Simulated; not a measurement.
# TaAgS2: what a guessed cell relaxes into, part 2 of 3

Where does this trial cell of TaAgS2 go when cell and atoms are let free?

DFT PBE, scalar-relativistic, plane waves, PAW. The steps go on from the part before.

### Step 3. A loose first relaxation

The input, input.yaml:

```yaml
crystal:
  lattice:
    - [4.28905654, 0.0, 0.0]
    - [0.0, 4.28905654, 0.0]
    - [0.0, 0.0, 6.06564193]
  atoms:
    - { symbol: Ta, position: [0.0, 0.0, 0.0] }
    - { symbol: Ag, position: [0.5, 0.5, 0.5] }
    - { symbol: S, position: [0.5, 0.0, 0.75] }
    - { symbol: S, position: [0.0, 0.5, 0.25] }
basis:
  ecutwfc: 420
kpoints:
  mp_grid: { grid: [4, 4, 4] }
hamiltonian:
  xc: pbe
scf:
  occupations: { method: gaussian, width: 0.1 }
  lower_state_search: "off"
output:
  forces: true
  stress: true
  eigenvalues: true
relax:
  adjacent_minimum: "off"
  f_tol: 0.04
  max_steps: 70
  cell: { stress_tol: 0.4 }
```

On the command line:

```console
> dft run input.yaml --threads 1 --pin off --max-ram 2048MiB --backend cpu --events-out ev --progress --plain --runs-dir out
```

The program printed:

```text
Warning: RAYON_NUM_THREADS=1 ignored (pool sized by the plan → 1); use --threads N
Engine: dft, aarch64-unknown-linux-gnu
Pseudopotentials: kind: paw
Pseudopotential: Ta, paw, valence charge 13, recommended cutoff 420 eV (normal), Ta.paw
Pseudopotential: Ag, paw, valence charge 19, recommended cutoff 420 eV (normal), Ag.paw
Pseudopotential: S, paw, valence charge 6, recommended cutoff 420 eV (normal), S.paw
Functional definition: PBE
  parameter kappa = 0.804
  parameter beta = 0.06672455060314922
  exchange = pbe_x(kappa = kappa, mu = beta*pi^2/3)
  correlation = pbe_c(beta = beta)
Crystal: 4 atoms, lattice volume = 111.584 Å³
Basis set: ecut = 420 eV, 2173 PW (Γ), exchange–correlation on 60×60×90 points (8 copies of the dense FFT grid, shifted against one another)
Bands: 27, of which v1, the nominal top of the filled ones, is band 22 counted from 1 (21 counted from 0)
Symmetry: 8 space group operations
Space group: P-4m2 (ITA 115), of the structure as read, at distance tolerance 4.8e-5 Å
k-points: 18 of 64 (time reversal used)
Non-local potential: Ta, projectors of the file, l = 0: 3, l = 1: 2, l = 2: 2, l = 3: 1
Non-local potential: Ag, projectors of the file, l = 0: 3, l = 1: 2, l = 2: 2, l = 3: 1
Non-local potential: S, projectors of the file, l = 0: 2, l = 1: 2, l = 2: 2
PAW form: soft (Blöchl's): semilocal exchange-correlation on the pseudo side does not see the compensation charge
PAW one-centre angular grid: Ta, 590 points (default); XC on 64 Gauss nodes
PAW one-centre angular grid: Ag, 590 points (default); XC on 64 Gauss nodes
PAW one-centre angular grid: S, 110 points (default); XC on 64 Gauss nodes
Initial density: superposition of atomic densities (neutral atoms: chi_scale 0, normalization atom), corrected by the library's trained network
Initial wavefunctions: pseudopotential atomic-orbital guess
Functional: x = pbe(κ = 0.804, μ = 0.2195149727645171), c = pbe(β = 0.06672455060314922)
SCF iter   1: F=—  HF=-19326.425190 eV  |F-HF|=—  |Δ(HF+E_count)|=         —  Δρ=5.97e-3  dr2=4.10e-2  ethr=1.77e-3  ⟨swp⟩=5.4  Hψ=1893  notcnv=0
preconditioner: auto → LDOS  [metal: Δε(μ)=0.038 eV  Ē_g=6.388 eV  σ=0.100 eV  W_gap=0.21  n_scr=28 (ndim 8)  ℏωp=18.6 eV  f_vac=0.059  D(μ)=6.56/eV (n_scr^D=58)  β→1.0]
SCF iter   2: F=—  HF=-19326.426013 eV  |F-HF|=—  |Δ(HF+E_count)|=   8.23e-4  Δρ=2.04e-3  dr2=4.06e-3  ethr=9.33e-5  ⟨swp⟩=2.4  Hψ=851  notcnv=0
SCF iter   3: F=—  HF=-19326.426803 eV  |F-HF|=—  |Δ(HF+E_count)|=   7.90e-4  Δρ=1.60e-3  dr2=3.92e-3  ethr=9.22e-6  ⟨swp⟩=2.0  Hψ=868  notcnv=0
SCF iter   4: F=—  HF=-19326.426272 eV  |F-HF|=—  |Δ(HF+E_count)|=   5.31e-4  Δρ=3.48e-4  dr2=3.49e-4  ethr=8.92e-6  ⟨swp⟩=1.1  Hψ=486  notcnv=0
SCF iter   5: F=—  HF=-19326.426249 eV  |F-HF|=—  |Δ(HF+E_count)|=   2.25e-5  Δρ=1.42e-4  dr2=4.62e-5  ethr=7.94e-7  ⟨swp⟩=2.4  Hψ=691  notcnv=0
SCF iter   6: F=—  HF=-19326.426453 eV  |F-HF|=—  |Δ(HF+E_count)|=   2.04e-4  Δρ=5.43e-5  dr2=4.30e-6  ethr=1.05e-7  ⟨swp⟩=2.3  Hψ=698  notcnv=0
SCF iter   7: F=—  HF=-19326.426453 eV  |F-HF|=—  |Δ(HF+E_count)|=   1.31e-7  Δρ=2.57e-5  dr2=1.16e-6  ethr=9.78e-9  ⟨swp⟩=2.0  Hψ=735  notcnv=0
SCF iter   8: F=—  HF=-19326.426453 eV  |F-HF|=—  |Δ(HF+E_count)|=   1.66e-8  Δρ=9.08e-6  dr2=1.57e-7  ethr=2.64e-9  ⟨swp⟩=2.2  Hψ=724  notcnv=0
SCF iter   9: F=-19326.426453 eV  HF=-19326.426453 eV  |F-HF|=7.12e-9  |Δ(HF+E_count)|=   8.73e-9  Δρ=3.32e-6  dr2=1.94e-8  ethr=2.27e-10  ⟨swp⟩=4.2  Hψ=1630  notcnv=0
SCF 1 converged in 9 iterations: F = -19326.426453 eV  dr2 = 1.94e-8
relax step   1: F+E_penalty+E_count = -19326.42645301 eV  Δ(F+E_penalty+E_count) = +0.000e0 eV  max|allowed force component| = 1.987e0 eV/Å  Δτ_max = 0.0000 Å  P = -11.942 GPa  Ω = 111.584 Å³  (9 SCF iters, dr2 threshold 1.00e-7 eV, accepted)
Crystal: 4 atoms, lattice volume = 98.083 Å³
Basis set: ecut = 420 eV, 1923 PW (Γ), exchange–correlation on 60×60×90 points (8 copies of the dense FFT grid, shifted against one another)
Initial density: handed on by an earlier stage of this run
Initial wavefunctions: those handed on with the density
iter 1 solved again at ethr=2.11e-3 eV; its pass at ethr=3.10e-3 eV (dr2=9.28e-1 eV) is discarded
SCF iter   1: F=—  HF=-19327.823101 eV  |F-HF|=—  |Δ(HF+E_count)|=         —  Δρ=1.79e-2  dr2=9.33e-1  ethr=2.11e-3  ⟨swp⟩=1.0  Hψ=2458  notcnv=0
preconditioner: auto → LDOS  [metal: Δε(μ)=0.053 eV  Ē_g=6.998 eV  σ=0.100 eV  W_gap=0.28  n_scr=20 (ndim 8)  ℏωp=19.8 eV  f_vac=0.030  D(μ)=3.62/eV (n_scr^D=28)  β→1.0]
SCF iter   2: F=—  HF=-19327.732925 eV  |F-HF|=—  |Δ(HF+E_count)|=   9.02e-2  Δρ=1.63e-2  dr2=3.37e-1  ethr=2.11e-3  ⟨swp⟩=3.0  Hψ=838  notcnv=0
SCF iter   3: F=—  HF=-19327.669548 eV  |F-HF|=—  |Δ(HF+E_count)|=   6.34e-2  Δρ=4.41e-3  dr2=5.99e-2  ethr=7.67e-4  ⟨swp⟩=2.8  Hψ=996  notcnv=0  defer=6
SCF iter   4: F=—  HF=-19327.662261 eV  |F-HF|=—  |Δ(HF+E_count)|=   7.29e-3  Δρ=1.96e-3  dr2=8.42e-3  ethr=1.36e-4  ⟨swp⟩=1.7  Hψ=497  notcnv=0  defer=6
SCF iter   5: F=—  HF=-19327.661452 eV  |F-HF|=—  |Δ(HF+E_count)|=   8.10e-4  Δρ=7.78e-4  dr2=8.25e-4  ethr=1.91e-5  ⟨swp⟩=2.2  Hψ=599  notcnv=0  defer=6
SCF iter   6: F=—  HF=-19327.661438 eV  |F-HF|=—  |Δ(HF+E_count)|=   1.42e-5  Δρ=2.90e-4  dr2=8.17e-5  ethr=1.88e-6  ⟨swp⟩=2.0  Hψ=696  notcnv=0  defer=6
SCF iter   7: F=—  HF=-19327.661575 eV  |F-HF|=—  |Δ(HF+E_count)|=   1.37e-4  Δρ=6.52e-5  dr2=3.81e-6  ethr=1.86e-7  ⟨swp⟩=2.1  Hψ=785  notcnv=0  defer=6
SCF iter   8: F=-19327.661578 eV  HF=-19327.661578 eV  |F-HF|=1.61e-7  |Δ(HF+E_count)|=   2.60e-6  Δρ=1.51e-5  dr2=2.44e-7  ethr=9.09e-10  ⟨swp⟩=5.5  Hψ=2347  notcnv=0
SCF 2 converged in 8 iterations: F = -19327.661578 eV  dr2 = 2.44e-7
relax step   2: F+E_penalty+E_count = -19327.66157792 eV  Δ(F+E_penalty+E_count) = -1.235e0 eV  max|allowed force component| = 3.592e-1 eV/Å  Δτ_max = 0.1950 Å  P = -4.742 GPa  Ω = 98.083 Å³  energy of the carried Pulay correction = +2.060e-3 eV  (8 SCF iters, dr2 threshold 4.00e-7 eV, accepted)
Crystal: 4 atoms, lattice volume = 89.898 Å³
Basis set: ecut = 420 eV, 1795 PW (Γ), exchange–correlation on 60×60×90 points (8 copies of the dense FFT grid, shifted against one another)
iter 1 solved again at ethr=7.79e-4 eV; its pass at ethr=3.10e-3 eV (dr2=3.43e-1 eV) is discarded
SCF iter   1: F=—  HF=-19327.799406 eV  |F-HF|=—  |Δ(HF+E_count)|=         —  Δρ=1.07e-2  dr2=3.42e-1  ethr=7.79e-4  ⟨swp⟩=1.0  Hψ=2415  notcnv=0
preconditioner: auto → LDOS  [metal: Δε(μ)=0.012 eV  Ē_g=7.553 eV  σ=0.100 eV  W_gap=0.07  n_scr=20 (ndim 8)  ℏωp=20.7 eV  f_vac=0.020  D(μ)=3.48/eV (n_scr^D=28)  β→1.0]
SCF iter   2: F=—  HF=-19327.751561 eV  |F-HF|=—  |Δ(HF+E_count)|=   4.78e-2  Δρ=6.67e-3  dr2=4.91e-2  ethr=7.78e-4  ⟨swp⟩=2.9  Hψ=795  notcnv=0
SCF iter   3: F=—  HF=-19327.741168 eV  |F-HF|=—  |Δ(HF+E_count)|=   1.04e-2  Δρ=2.77e-3  dr2=1.25e-2  ethr=1.12e-4  ⟨swp⟩=2.0  Hψ=881  notcnv=0
SCF iter   4: F=—  HF=-19327.739551 eV  |F-HF|=—  |Δ(HF+E_count)|=   1.62e-3  Δρ=9.24e-4  dr2=2.06e-3  ethr=2.85e-5  ⟨swp⟩=2.3  Hψ=692  notcnv=0
SCF iter   5: F=—  HF=-19327.739356 eV  |F-HF|=—  |Δ(HF+E_count)|=   1.95e-4  Δρ=5.89e-4  dr2=3.19e-4  ethr=4.68e-6  ⟨swp⟩=2.0  Hψ=688  notcnv=0
SCF iter   6: F=—  HF=-19327.739342 eV  |F-HF|=—  |Δ(HF+E_count)|=   1.43e-5  Δρ=8.35e-5  dr2=6.10e-6  ethr=7.24e-7  ⟨swp⟩=2.0  Hψ=667  notcnv=0
SCF iter   7: F=-19327.739344 eV  HF=-19327.739344 eV  |F-HF|=1.96e-8  |Δ(HF+E_count)|=   2.04e-6  Δρ=1.08e-5  dr2=1.07e-7  ethr=9.09e-10  ⟨swp⟩=5.7  Hψ=2451  notcnv=0
SCF 3 converged in 7 iterations: F = -19327.739344 eV  dr2 = 1.07e-7
relax step   3: F+E_penalty+E_count = -19327.73934385 eV  Δ(F+E_penalty+E_count) = -7.777e-2 eV  max|allowed force component| = 5.727e-1 eV/Å  Δτ_max = 0.0278 Å  P = +2.538 GPa  Ω = 89.898 Å³  energy of the carried Pulay correction = +3.444e-3 eV  (7 SCF iters, dr2 threshold 4.00e-7 eV, accepted)
[... from here on, the SCF cycles and remarks between the steps are left out ...]
relax step   4: F+E_penalty+E_count = -19327.77476553 eV  Δ(F+E_penalty+E_count) = -3.542e-2 eV  max|allowed force component| = 5.713e-2 eV/Å  Δτ_max = 0.0403 Å  P = -0.260 GPa  Ω = 91.721 Å³  energy of the carried Pulay correction = +3.126e-3 eV  (7 SCF iters, dr2 threshold 4.00e-7 eV, accepted)
relax step   5: F+E_penalty+E_count = -19327.78217427 eV  Δ(F+E_penalty+E_count) = -7.409e-3 eV  max|allowed force component| = 3.023e-2 eV/Å  Δτ_max = 0.0158 Å  P = -0.098 GPa  Ω = 91.191 Å³  energy of the carried Pulay correction = +3.218e-3 eV  (7 SCF iters, dr2 threshold 4.00e-7 eV, accepted)
relax step   6: F+E_penalty+E_count = -19327.81846270 eV  Δ(F+E_penalty+E_count) = -3.629e-2 eV  max|allowed force component| = 2.954e-1 eV/Å  Δτ_max = 0.0547 Å  P = -0.430 GPa  Ω = 89.649 Å³  energy of the carried Pulay correction = +3.488e-3 eV  (7 SCF iters, dr2 threshold 4.00e-7 eV, accepted)
relax step   7: F+E_penalty+E_count = -19327.83540019 eV  Δ(F+E_penalty+E_count) = -1.694e-2 eV  max|allowed force component| = 1.105e-1 eV/Å  Δτ_max = 0.0197 Å  P = -0.848 GPa  Ω = 90.002 Å³  energy of the carried Pulay correction = +3.426e-3 eV  (7 SCF iters, dr2 threshold 4.00e-7 eV, accepted)
relax step   8: F+E_penalty+E_count = -19327.79991875 eV  Δ(F+E_penalty+E_count) = +3.548e-2 eV  max|allowed force component| = 7.087e-1 eV/Å  Δτ_max = 0.0178 Å  P = +5.593 GPa  Ω = 83.435 Å³  energy of the carried Pulay correction = +4.619e-3 eV  (7 SCF iters, dr2 threshold 4.00e-7 eV, rejected (line search))
relax step   9: F+E_penalty+E_count = -19327.85158302 eV  Δ(F+E_penalty+E_count) = -1.618e-2 eV  max|allowed force component| = 3.077e-2 eV/Å  Δτ_max = 0.0013 Å  P = +0.226 GPa  Ω = 88.253 Å³  energy of the carried Pulay correction = +3.736e-3 eV  (9 SCF iters, accepted)
relax step  10: F+E_penalty+E_count = -19327.87257477 eV  Δ(F+E_penalty+E_count) = -2.099e-2 eV  max|allowed force component| = 8.325e-2 eV/Å  Δτ_max = 0.0069 Å  P = +0.269 GPa  Ω = 87.283 Å³  energy of the carried Pulay correction = +3.911e-3 eV  (7 SCF iters, dr2 threshold 4.00e-7 eV, accepted)
relax step  11: F+E_penalty+E_count = -19327.91002711 eV  Δ(F+E_penalty+E_count) = -3.745e-2 eV  max|allowed force component| = 1.383e-2 eV/Å  Δτ_max = 0.0037 Å  P = +0.448 GPa  Ω = 85.974 Å³  energy of the carried Pulay correction = +4.149e-3 eV  (7 SCF iters, dr2 threshold 4.00e-7 eV, accepted)
relax step  12: F+E_penalty+E_count = -19327.91610345 eV  Δ(F+E_penalty+E_count) = -6.076e-3 eV  max|allowed force component| = 1.079e-1 eV/Å  Δτ_max = 0.0066 Å  P = +0.589 GPa  Ω = 83.595 Å³  energy of the carried Pulay correction = +4.590e-3 eV  (7 SCF iters, dr2 threshold 4.00e-7 eV, accepted)
relax step  13: F+E_penalty+E_count = -19327.92497110 eV  Δ(F+E_penalty+E_count) = -8.868e-3 eV  max|allowed force component| = 4.820e-2 eV/Å  Δτ_max = 0.0145 Å  P = -0.196 GPa  Ω = 85.410 Å³  energy of the carried Pulay correction = +4.252e-3 eV  (7 SCF iters, dr2 threshold 4.00e-7 eV, accepted)
relax step  14: F+E_penalty+E_count = -19327.92568282 eV  Δ(F+E_penalty+E_count) = -7.117e-4 eV  max|allowed force component| = 3.537e-2 eV/Å  Δτ_max = 0.0041 Å  P = +0.081 GPa  Ω = 85.724 Å³  energy of the carried Pulay correction = +4.194e-3 eV  (5 SCF iters, dr2 threshold 4.00e-7 eV, accepted)
relax step  15: F+E_penalty+E_count = -19327.93069693 eV  Δ(F+E_penalty+E_count) = -5.014e-3 eV  max|allowed force component| = 3.540e-2 eV/Å  Δτ_max = 0.0000 Å  P = +0.195 GPa  Ω = 85.724 Å³  stress off target by 6.26e-1 GPa  SCF on the basis re-selected at this cell (its energy is not comparable with the rows above)  (6 SCF iters)
relax step  16: F+E_penalty+E_count = -19327.93236477 eV  Δ(F+E_penalty+E_count) = -1.668e-3 eV  max|allowed force component| = 9.906e-4 eV/Å  Δτ_max = 0.0001 Å  P = +0.040 GPa  Ω = 85.524 Å³  energy of the carried Pulay correction = +3.225e-5 eV  (5 SCF iters, dr2 threshold 4.00e-7 eV, accepted)
Basis set: ecut = 420 eV, 1677 PW (Γ), exchange–correlation on 48×48×100 points (8 copies of the dense FFT grid, shifted against one another)
iter 1 solved again at ethr=3.21e-7 eV; its pass at ethr=3.10e-3 eV (dr2=1.41e-4 eV) is discarded
SCF iter   1: F=—  HF=-19327.932108 eV  |F-HF|=—  |Δ(HF+E_count)|=         —  Δρ=7.36e-5  dr2=4.42e-7  ethr=3.21e-7  ⟨swp⟩=3.0  Hψ=3211  notcnv=0
preconditioner: auto → Kerker (q_TF=auto, 2.442 Å⁻¹)  [metal: Δε(μ)=0.071 eV  Ē_g=7.598 eV  σ=0.100 eV  W_gap=0.38  n_scr=16 (ndim 8)  ℏωp=21.2 eV  f_vac=0.010  D(μ)=3.38/eV (n_scr^D=30)]
SCF iter   2: F=—  HF=-19327.932315 eV  |F-HF|=—  |Δ(HF+E_count)|=   2.07e-4  Δρ=3.79e-5  dr2=2.46e-7  ethr=1.00e-9  ⟨swp⟩=2.3  Hψ=738  notcnv=0
SCF iter   3: F=—  HF=-19327.932330 eV  |F-HF|=—  |Δ(HF+E_count)|=   1.56e-5  Δρ=5.91e-6  dr2=5.49e-8  ethr=5.58e-10  ⟨swp⟩=2.0  Hψ=667  notcnv=0
SCF iter   4: F=—  HF=-19327.932331 eV  |F-HF|=—  |Δ(HF+E_count)|=   1.73e-7  Δρ=3.20e-6  dr2=1.02e-8  ethr=1.25e-10  ⟨swp⟩=2.0  Hψ=692  notcnv=0
SCF iter   5: F=-19327.932331 eV  HF=-19327.932331 eV  |F-HF|=1.16e-10  |Δ(HF+E_count)|=   5.34e-8  Δρ=8.29e-7  dr2=4.45e-10  ethr=5.82e-12  ⟨swp⟩=3.0  Hψ=1903  notcnv=0
SCF 17 converged in 5 iterations: F = -19327.932331 eV  dr2 = 4.45e-10
relax step  17: F+E_penalty+E_count = -19327.93233072 eV  Δ(F+E_penalty+E_count) = +3.405e-5 eV  max|allowed force component| = 9.694e-4 eV/Å  Δτ_max = 0.0000 Å  P = +0.039 GPa  Ω = 85.524 Å³  stress off target by 8.49e-2 GPa  SCF on the basis re-selected at this cell (its energy is not comparable with the rows above)  (5 SCF iters)
basis re-selected at this cell: Δ(F+E_penalty+E_count) = +3.405e-5 eV, ΔP = -0.000 GPa vs the last step (what re-selecting the basis moved, of the pressure what is left beyond the Pulay correction that the steps carried, after the strain that the cell walked since its last selection, with what the two solves' SCF thresholds leave and, on support functions, any second-order correction that the steps lacked; it is no measure of the basis error at this ecutwfc). The dense FFT grid was sized anew with the basis: this SCF ran on 24×24×50 points, the steps before it on 24×24×48, so part of this shift can come from that change (see relax.cell in the input reference). This SCF's stress stands 8.49e-2 GPa from its target on what of the cell is left free (relax.cell.stress_tol is 4.00e-1 GPa) and its largest allowed force component is 9.69e-4 eV/Å (relax.f_tol is 4.00e-2 eV/Å): within both
SCF converged after 5 iterations
Free energy (F): -19327.932331 eV
Harris-Foulkes:  -19327.932331 eV  (|F-HF|=1.16e-10)
Internal energy: -19327.915433 eV  (E = F + TS)
E sigma→0 (E₀):  -19327.923882 eV
Entropy (-TS):   -0.016898 eV (-4.224 meV/atom)
Fermi energy:    10.472693 eV
--- Per-component energies (eV) ---
  E_band       = -555.698936
  E_kinetic    = 1107.442586
  E_local      = -4379.185533  (includes V_loc(G=0)·N_el)
  E_nonlocal   = 153.100477
  E_hartree    = 1855.507799
  E_xc         = -595.711662
  E_vxc        = -611.336447  (∫ρ·V_xc dr)
  E_paw        = -13500.816531  (= ΣΔE_a)
  E_vpaw       = -536.737194  (= ΣTr[D̂ρ^β])
  E_aug_tail   = 0.000444  (compensation charges beyond the density's cutoff)
  E_ewald      = -3968.253013
  E_smearing   = -0.016898  (= −TS)
  E_closure    = -0.000000  (closes the sum)
  Σ components = -19327.932331   (vs F -19327.932331, Δ=0.00e0)
--- Forces (eV/Å), atoms counted from 1 ---
  atom   1  Ta    -0.00000000     0.00000000     0.00000000
  atom   2  Ag     0.00000000    -0.00000000    -0.00000000
  atom   3  S     -0.00000000     0.00000000     0.00096942
  atom   4  S      0.00000000    -0.00000000    -0.00096942
  max |Σ_I F_I| component: 7.55e-17 eV/Å
--- Stress (GPa, compression-positive) ---
        0.016547      -0.000000      -0.000000
       -0.000000       0.016547       0.000000
       -0.000000       0.000000       0.084907
  P = ⅓ Tr σ = 0.0393 GPa (0.393 kbar)
--- Band table (eV; the first three rows and the last of 18) ---
  k-point 0: bands = ["-81.4897", "-58.0642", "-45.0141", "-44.9754", "-44.9754", "-24.5927", "-24.5927", "-24.5752", "-4.0984", "-3.2531", "3.5939", "4.7637", "5.5131", "5.5131", "5.7408", "6.2437", "6.4799", "6.9618", "6.9618", "8.7116", "8.7116", "8.8507", "10.8708", "11.8459", "12.1733", "14.4729", "14.4729"]
  k-point 1: bands = ["-81.4897", "-58.0642", "-45.0141", "-44.9754", "-44.9754", "-24.5927", "-24.5927", "-24.5752", "-4.0381", "-3.3351", "3.7689", "4.6362", "5.5783", "5.5783", "5.7439", "6.1372", "6.4800", "6.7634", "6.7634", "8.9302", "8.9302", "9.1429", "10.5646", "12.1726", "12.1877", "14.1940", "14.1940"]
  k-point 2: bands = ["-81.4897", "-58.0642", "-45.0141", "-44.9754", "-44.9754", "-24.5927", "-24.5927", "-24.5752", "-3.9604", "-3.4342", "4.0615", "4.3859", "5.6607", "5.6607", "5.7467", "6.0455", "6.4801", "6.5717", "6.5717", "9.1316", "9.1316", "9.6461", "10.0587", "12.1719", "12.8715", "13.2196", "13.9361"]
  k-point 17: bands = ["-81.4890", "-58.0557", "-45.0126", "-44.9839", "-44.9839", "-24.7273", "-24.7273", "-24.5321", "-2.7087", "-2.7087", "4.6858", "4.8038", "4.9160", "4.9316", "4.9316", "5.1451", "6.7048", "7.1049", "7.6607", "7.6607", "7.7102", "10.4935", "10.4935", "10.6008", "12.9991", "13.6496", "14.5059"]
--- Relaxed structure (15 steps of the walk, 14 accepted, 2 SCFs on fresh bases) ---
  F+E_penalty+E_count = -19327.93233072 eV   max|allowed force component| = 9.694e-4 eV/Å   (the final SCF, on the basis selected at the relaxed cell)
  cell:  # Å, volume = 85.5238 Å³
    - [3.4454048741358783, 6.863234074222701e-34, 3.723304485265815e-32]
    - [-2.7452936296890804e-33, 3.4454048741358783, 0.0]
    - [5.265547701076796e-32, 0.0, 7.204540644392549]
  atoms:
    - { symbol: Ta, position: [9.668251917025948e-33, 5.275452238827145e-82, 1.4299586886237507e-19] }
    - { symbol: Ag, position: [0.5000000000000001, 0.5000000000000001, 0.5] }
    - { symbol: S, position: [0.5000000000000001, 2.1382117680737565e-50, 0.7729671770043647] }
    - { symbol: S, position: [1.4057554093579965e-32, 0.5000000000000001, 0.2270328229956356] }
```

It took 96 s on 1 thread of Arm Neoverse V2, shared host; peak memory 0.43 GiB.

Relaxation path:

```
step  E - E(step 1) (eV/cell)  largest force component (eV/Å)  pressure (GPa)  volume (Å³)
   1                   0.0000                          1.9873          -11.94       111.58
   2                  -1.2351                          0.3592           -4.74        98.08
   3                  -1.3129                          0.5727            2.54        89.90
   4                  -1.3483                          0.0571           -0.26        91.72
   5                  -1.3557                          0.0302           -0.10        91.19
   6                  -1.3920                          0.2954           -0.43        89.65
   7                  -1.4089                          0.1105           -0.85        90.00
   8                  -1.3735                          0.7087            5.59        83.44
   9                  -1.4251                          0.0308            0.23        88.25
  10                  -1.4461                          0.0833            0.27        87.28
  11                  -1.4836                          0.0138            0.45        85.97
  12                  -1.4896                          0.1079            0.59        83.59
  13                  -1.4985                          0.0482           -0.20        85.41
  14                  -1.4992                          0.0354            0.08        85.72
  15                  -1.5042                          0.0354            0.19        85.72
  16                  -1.5059                          0.0010            0.04        85.52
  17                  -1.5059                          0.0010            0.04        85.52
```

Step 1 is the start. Steps 15, 17 each repeat the geometry before them on a plane-wave basis chosen anew, so the energy can jump there without any move. Step 8 was tried and not accepted.

|  | before | after | change |
| --- | --- | --- | --- |
| a (Å) | 4.289 | 3.445 | -19.7 % |
| b (Å) | 4.289 | 3.445 | -19.7 % |
| c (Å) | 6.066 | 7.205 | +18.8 % |
| volume (Å³/atom) | 27.90 | 21.38 | -23.4 % |
| shortest distance (Å) | 2.627 | 2.376 | -9.6 % |
| space group (0.01 Å) | P-4m2 | P-4m2 | same |

The run keeps the 8 symmetry operations of the start, so it could not have lowered the symmetry.

### Step 4. Coarse relaxation, continued

The end of the coarse run is made exact in the group found at a tolerance of 0.06 Å and reduced to its primitive cell.

The input, input.yaml:

```yaml
crystal:
  lattice:
    - [3.4454048741, 0.0, 0.0]
    - [0.0, 3.4454048741, 0.0]
    - [0.0, 0.0, 7.2045406444]
  atoms:
    - { symbol: Ta, position: [0.0, 0.0, 0.0] }
    - { symbol: Ag, position: [0.5, 0.5, 0.5] }
    - { symbol: S, position: [0.5, 0.0, 0.772967177] }
    - { symbol: S, position: [0.0, 0.5, 0.227032823] }
basis:
  ecutwfc: 420
kpoints:
  mp_grid: { grid: [6, 6, 4] }
hamiltonian:
  xc: pbe
scf:
  occupations: { method: gaussian, width: 0.1 }
  lower_state_search: "off"
output:
  forces: true
  stress: true
  eigenvalues: true
relax:
  adjacent_minimum: "off"
  f_tol: 0.04
  max_steps: 70
  cell: { stress_tol: 0.4 }
```

On the command line:

```console
> dft run input.yaml --threads 1 --pin off --max-ram 2048MiB --backend cpu --events-out ev --progress --plain --runs-dir out
```

The program printed, shortened:

```text
[...]
relax step   4: F+E_penalty+E_count = -19327.92910410 eV  Δ(F+E_penalty+E_count) = +2.988e-4 eV  max|allowed force component| = 3.188e-2 eV/Å  Δτ_max = 0.0000 Å  P = +0.139 GPa  Ω = 83.415 Å³  stress off target by 2.37e-1 GPa  SCF on the basis re-selected at this cell (its energy is not [...]
SCF converged after 5 iterations
Free energy (F): -19327.929104 eV
[...]
E sigma→0 (E₀):  -19327.919145 eV
[...]
  cell:  # Å, volume = 83.4151 Å³
    - [3.347775656619098, -1.2048744507120102e-33, -3.836772078986058e-32]
    - [0.0, 3.347775656619098, 0.0]
    - [-8.022912080419797e-32, 0.0, 7.442729442327241]
  atoms:
    - { symbol: Ta, position: [7.127496570376525e-33, 5.271098971615262e-82, 0.0] }
    - { symbol: Ag, position: [0.5, 0.5, 0.5000000000000001] }
    - { symbol: S, position: [0.5, 2.138211768073757e-50, 0.7719240387204032] }
    - { symbol: S, position: [2.1269819279467475e-32, 0.5, 0.2280759612795969] }
```

Wall time 26 s (1 thread of Arm Neoverse V2, shared host); peak memory 0.42 GiB.

[end of part 2 of 3]
